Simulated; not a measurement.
# TiCl2: a scan of the volume, part 2 of 2

This session on TiCl2 sets out to follow the energy without spin against volume.

DFT PBEsol, scalar-relativistic, plane waves, PAW. Earlier steps stand in the parts before.

## Step 7: V/V0 = 1.1, start: no spin polarisation

input.yaml

```yaml
crystal:
  lattice:
    - [0.0, 3.1572502763, 3.1572502763]
    - [3.1572502763, 0.0, 3.1572502763]
    - [3.1572502763, 3.1572502763, 0.0]
  atoms:
    - { symbol: Ti, position: [0.0, 0.0, 0.0] }
    - { symbol: Cl, position: [0.25, 0.25, 0.25] }
    - { symbol: Cl, position: [0.75, 0.75, 0.75] }
basis:
  ecutwfc: 420
kpoints:
  mp_grid: { grid: [8, 8, 8] }
hamiltonian:
  xc: pbesol
scf:
  occupations: { method: gaussian, width: 0.02 }
output:
  forces: true
  stress: true
  eigenvalues: true
```

Run with:

```
$ dft run input.yaml --threads 1 --pin off --max-ram 2560MiB --backend cpu --events-out ev --progress --plain --runs-dir out
```

The program printed (excerpt; [...] marks lines left out):

```text
Warning: RAYON_NUM_THREADS=1 ignored (pool sized by the plan → 1); use --threads N
[...]
Pseudopotentials: kind: paw
Pseudopotential: Ti, paw, valence charge 12, recommended cutoff 420 eV (normal), Ti.paw
Pseudopotential: Cl, paw, valence charge 7, recommended cutoff 420 eV (normal), Cl.paw
Functional definition: PBEsol
[...]
Crystal: 3 atoms, lattice volume = 62.944 Å³
Basis set: ecut = 420 eV, 1243 PW (Γ), exchange–correlation on 60×60×60 points (8 copies of the dense FFT grid, shifted against one another)
Bands: 17, of which v1, the nominal top of the filled ones, is band 13 counted from 1 (12 counted from 0)
Symmetry: 48 space group operations
Space group: Fm-3m (ITA 225), of the structure as read, at distance tolerance 4.0e-5 Å
k-points: 29 of 512
[...]
SCF iter   1: F=—  HF=-4598.234841 eV  |F-HF|=—  |Δ(HF+E_count)|=         —  Δρ=1.16e-2  dr2=5.16e-2  ethr=1.77e-3  ⟨swp⟩=5.4  Hψ=2399  notcnv=0
[...]
SCF iter   8: F=-4598.229655 eV  HF=-4598.229654 eV  |F-HF|=5.83e-8  |Δ(HF+E_count)|=   2.25e-6  Δρ=6.34e-6  dr2=1.82e-8  ethr=3.85e-10  ⟨swp⟩=3.1  Hψ=1980  notcnv=0
[...]
SCF converged after 8 iterations
Free energy (F): -4598.229655 eV
[...]
E sigma→0 (E₀):  -4598.227986 eV
Entropy (-TS):   -0.003337 eV (-1.112 meV/atom)
Fermi energy:    8.325188 eV
[...]
--- Forces (eV/Å), atoms counted from 1 ---
  atom   1  Ti    -0.00000000     0.00000000    -0.00000000
  atom   2  Cl    -0.00000000    -0.00000000     0.00000000
  atom   3  Cl    -0.00000000     0.00000000    -0.00000000
[...]
--- Stress (GPa, compression-positive) ---
       -7.542527       0.000000       0.000000
        0.000000      -7.542527      -0.000000
        0.000000      -0.000000      -7.542527
  P = ⅓ Tr σ = -7.5425 GPa (-75.425 kbar)
--- Band table (eV; the first three rows and the last of 29) ---
  k-point 0: bands = ["-49.4687", "-25.8323", "-25.8323", "-25.8323", "-9.5750", "-7.7011", "1.8068", "1.8068", "1.8068", "4.4141", "4.4141", "4.4141", "8.0316", "8.0316", "9.9539", "9.9539", "9.9539"]
[...]
```

It took 2.5 s on 1 thread of Intel Xeon Platinum 8259CL at 2.50GHz (Skylake/Cascade Lake), shared host; peak memory 0.39 GiB.

Read-out: -1532.7427 eV/atom at zero smearing, pressure -7.54 GPa and no gap on the mesh.

## Step 8: V/V0 = 1.18, start: no spin polarisation

input.yaml: that of step 7 with these lines changed.

```diff
@@ -2,5 +2,5 @@
   lattice:
-    - [0.0, 3.1572502763, 3.1572502763]
-    - [3.1572502763, 0.0, 3.1572502763]
-    - [3.1572502763, 3.1572502763, 0.0]
+    - [0.0, 3.2320056947, 3.2320056947]
+    - [3.2320056947, 0.0, 3.2320056947]
+    - [3.2320056947, 3.2320056947, 0.0]
   atoms:
@@ -21 +21,5 @@
   eigenvalues: true
+  write_density: true
+  write_potential: true
+  elf: true
+  volumetric_format: npy
```

Run with:

```
$ dft run input.yaml --threads 1 --pin off --max-ram 2560MiB --backend cpu --events-out ev --progress --plain --runs-dir out
```

The program printed (excerpt; [...] marks lines left out):

```text
Warning: RAYON_NUM_THREADS=1 ignored (pool sized by the plan → 1); use --threads N
[...]
[... 4 set-up lines as earlier in the session ...]
[...]
Crystal: 3 atoms, lattice volume = 67.522 Å³
Basis set: ecut = 420 eV, 1363 PW (Γ), exchange–correlation on 64×64×64 points (8 copies of the dense FFT grid, shifted against one another)
Bands: 17, of which v1, the nominal top of the filled ones, is band 13 counted from 1 (12 counted from 0)
[... 1 set-up line as earlier in the session ...]
Space group: Fm-3m (ITA 225), of the structure as read, at distance tolerance 4.1e-5 Å
k-points: 29 of 512
[...]
SCF iter   1: F=—  HF=-4597.986886 eV  |F-HF|=—  |Δ(HF+E_count)|=         —  Δρ=1.03e-2  dr2=4.62e-2  ethr=1.77e-3  ⟨swp⟩=5.8  Hψ=2379  notcnv=0
[...]
SCF iter   8: F=-4597.982671 eV  HF=-4597.982671 eV  |F-HF|=5.84e-8  |Δ(HF+E_count)|=   4.27e-6  Δρ=7.99e-6  dr2=4.70e-8  ethr=3.85e-10  ⟨swp⟩=6.8  Hψ=3265  notcnv=0
[...]
SCF converged after 8 iterations
Free energy (F): -4597.982671 eV
[...]
E sigma→0 (E₀):  -4597.980667 eV
Entropy (-TS):   -0.004008 eV (-1.336 meV/atom)
Fermi energy:    7.467830 eV
[...]
--- Forces (eV/Å), atoms counted from 1 ---
  atom   1  Ti    -0.00000000     0.00000000    -0.00000000
  atom   2  Cl     0.00000000     0.00000000     0.00000000
  atom   3  Cl    -0.00000000     0.00000000     0.00000000
[...]
--- Stress (GPa, compression-positive) ---
       -9.570191       0.000000       0.000000
        0.000000      -9.570191       0.000000
        0.000000       0.000000      -9.570191
  P = ⅓ Tr σ = -9.5702 GPa (-95.702 kbar)
--- Band table (eV; the first three rows and the last of 29) ---
  k-point 0: bands = ["-50.4070", "-26.7629", "-26.7629", "-26.7629", "-10.0616", "-8.4689", "1.2946", "1.2946", "1.2946", "3.6279", "3.6279", "3.6279", "7.2234", "7.2234", "8.8839", "8.8839", "8.8839"]
[...]
```

Run time: 4.2 s. Hardware: 1 thread of Intel Xeon Platinum 8259CL at 2.50GHz (Skylake/Cascade Lake), shared host; peak memory 0.41 GiB.

The maps below are laid out on this run's own conventional cell (a, b, c = 6.464, 6.464, 6.464 Å).

Density in a lattice plane of the grid's cell (edges 6.46 and 6.46 Å, at 0.250 of the third edge), which holds Cl.

Ten even steps from ' ' (0.01 e/Å³) to '@' (1.65 e/Å³):
```
          ......                  ......        
      ..::------::..          ..::------::..    
    ..::++%%@@%%++::..      ..::++%%@@%%++::..  
    ::++@@@@**@@@@++::      ::++@@@@**@@@@++::  
  ..::**@@++  ++@@**::..  ..::**@@++  ++@@**::..
    ::++@@@@**@@@@++::      ::++@@@@**@@@@++::  
    ..::++%%@@%%++::..      ..::++%%@@%%++::..  
      ..::------::..          ..::------::..    
          ......                  ......        
                                                
          ......                  ......        
      ..::------::..          ..::------::..    
    ..::++%%@@%%++::..      ..::++%%@@%%++::..  
    ::++@@@@**@@@@++::      ::++@@@@**@@@@++::  
  ..::**@@++  ++@@**::..  ..::**@@++  ++@@**::..
    ::++@@@@**@@@@++::      ::++@@@@**@@@@++::  
    ..::++%%@@%%++::..      ..::++%%@@%%++::..  
      ..::------::..          ..::------::..    
          ......                  ......        
                                                
```
Columns run along the first of these edges and rows up along the second, over one cell in 24 and 20 even steps from the bottom left corner. Atoms in the plane (fractional): Cl at (0.25, 0.25), Cl at (0.75, 0.75), Cl at (0.25, 0.75), Cl at (0.75, 0.25).

ELF in the same plane.

Values, 12 rows by 12 columns:
```
0.07 0.25 0.62 0.70 0.62 0.25 0.07 0.25 0.61 0.70 0.61 0.25
0.07 0.61 0.86 0.79 0.86 0.62 0.07 0.62 0.86 0.79 0.86 0.61
0.07 0.70 0.79 0.19 0.79 0.70 0.07 0.70 0.79 0.19 0.79 0.70
0.07 0.61 0.86 0.79 0.86 0.62 0.07 0.62 0.86 0.79 0.86 0.61
0.07 0.25 0.61 0.70 0.61 0.25 0.07 0.25 0.62 0.70 0.62 0.25
0.10 0.07 0.07 0.07 0.07 0.07 0.10 0.07 0.07 0.07 0.07 0.07
0.07 0.25 0.61 0.70 0.61 0.25 0.07 0.25 0.62 0.70 0.62 0.25
0.07 0.62 0.86 0.79 0.86 0.61 0.07 0.61 0.86 0.79 0.86 0.62
0.07 0.70 0.79 0.19 0.79 0.70 0.07 0.70 0.79 0.19 0.79 0.70
0.07 0.62 0.86 0.79 0.86 0.61 0.07 0.61 0.86 0.79 0.86 0.62
0.07 0.25 0.62 0.70 0.62 0.25 0.07 0.25 0.61 0.70 0.61 0.25
0.10 0.07 0.07 0.07 0.07 0.07 0.10 0.07 0.07 0.07 0.07 0.07
```
Columns run along the first of these edges and rows up along the second, over one cell in 12 and 12 even steps from the bottom left corner. Atoms in the plane (fractional): Cl at (0.25, 0.25), Cl at (0.75, 0.75), Cl at (0.25, 0.75), Cl at (0.75, 0.25).

Both are smooth fields of the valence electrons: close to the nuclei they are not physical.

Outside the cores ELF peaks at 0.89 in the shell around Cl, 0.8 Å from Cl.

This run gives -1532.6602 eV/atom at zero smearing, pressure -9.57 GPa and no gap on the mesh.

## Step 9: The sweep of the volume side by side

The cell is scaled evenly at fixed fractional positions; V0 is the volume of the base cell. Start: no spin polarisation.

```
V/V0  energy above the lowest (meV/atom)  pressure (GPa)
0.80                                 157            20.0
0.86                                51.4            10.0
0.92                                6.08             3.1
0.96                                0.00            -0.4
1.00                                8.47            -3.1
1.04                                28.4            -5.2
1.10                                74.4            -7.5
1.18                                 157            -9.6
```

## Step 10: Summary of results

The summary covers parts 1 to 2.

| quantity | value |
| --- | --- |
| lowest point, start “no spin polarisation” | V/V0 = 0.96 |

For the start “no spin polarisation” the lowest point lies at V/V0 = 0.96. The pressure passes through zero near V/V0 = 0.956, about 18.23 Å³/atom. The base cell is magnetic, so this curve without spin is not the ground state's.
